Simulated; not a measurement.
**Wurtzite GaP, cell of 4 atoms**

Wanted: energy, pressure and frontier levels of the defect-free cell (PBEsol, HSE06 and r²SCAN).

Program: an electronic-structure code, PAW, plane waves. These are calculated values, not measurements.

## 1. Starting point

4 atoms (2 Ga, 2 P); a = 3.833 Å, b = 3.833 Å, c = 6.316 Å, α = 90.00°, β = 90.00°, γ = 120.00°.

The runs, in order: (2) PBEsol single point at a 7×7×4 mesh, on 1 × NVIDIA GB200 with 8 threads of Arm Neoverse-V2; (3) HSE06 single point at a 7×7×4 mesh, on 1 × NVIDIA GB200 with 8 threads of Arm Neoverse-V2; (4) r²SCAN single point at a 7×7×4 mesh, on 1 × NVIDIA GB200 with 8 threads of Arm Neoverse-V2.

## 2. PBEsol single point

Input file in.yaml:

```yaml
crystal:
  lattice:
    - [3.833461, 0.000000, 0.000000]
    - [-1.916731, 3.319875, 0.000000]
    - [0.000000, 0.000000, 6.315821]
  atoms:
    - { symbol: Ga, position: [0.333333, 0.666667, 0.000520] }
    - { symbol: Ga, position: [0.666667, 0.333333, 0.500520] }
    - { symbol: P, position: [0.333333, 0.666667, 0.374480] }
    - { symbol: P, position: [0.666667, 0.333333, 0.874480] }
kpoints:
  mp_grid: { grid: [7, 7, 4] }
  band_path: { path: [VBM, CBM], npoints: 2 }
hamiltonian:
  xc: pbesol
scf:
  occupations: { method: fermi_dirac, width: 0.01 }
output:
  forces: true
  eigenvalues: true
  stress: true
  populations: true
```

Launch:

```sh
$ dft run in.yaml --threads 8 --pin off --max-ram 118750MiB --runs-dir r --events-out ev --progress --plain --backend cuda --devices 0, --max-vram 170GiB
```

## 3. HSE06 on the same atoms

Edit in.yaml of step 2 so:

```diff
@@ -14,3 +14,3 @@
 hamiltonian:
-  xc: pbesol
+  xc: hse06
 scf:
@@ -20,3 +20,2 @@
   eigenvalues: true
-  stress: true
   populations: true
```

## 4. r²SCAN on the same atoms

Edit in.yaml of step 3 so:

```diff
@@ -14,3 +14,3 @@
 hamiltonian:
-  xc: hse06
+  xc: r2scan
 scf:
```

Q: Predict the outcome of this session. Wanted: for each run, top filled to lowest empty; gap over the zone; energy; pressure.

As calculated:

| level | time | top filled to lowest empty (eV) | gap over the zone (eV) | energy (eV/atom) | pressure (GPa) |
| --- | --- | --- | --- | --- | --- |
| PBEsol | 1.9 s (GPU) | 1.28 | 1.28 | -2242.0187 | 0.02 |
| HSE06 | 2.1 min (GPU) | 2.18 | 2.18 | -2270.2950 | - |
| r²SCAN | 2.2 s (GPU) | 1.75 | 1.75 | -2275.2308 | - |

At the same k points, PBEsol gives a spacing 0.90 eV smaller and r²SCAN gives a spacing 0.43 eV smaller than the 2.18 eV of HSE06.
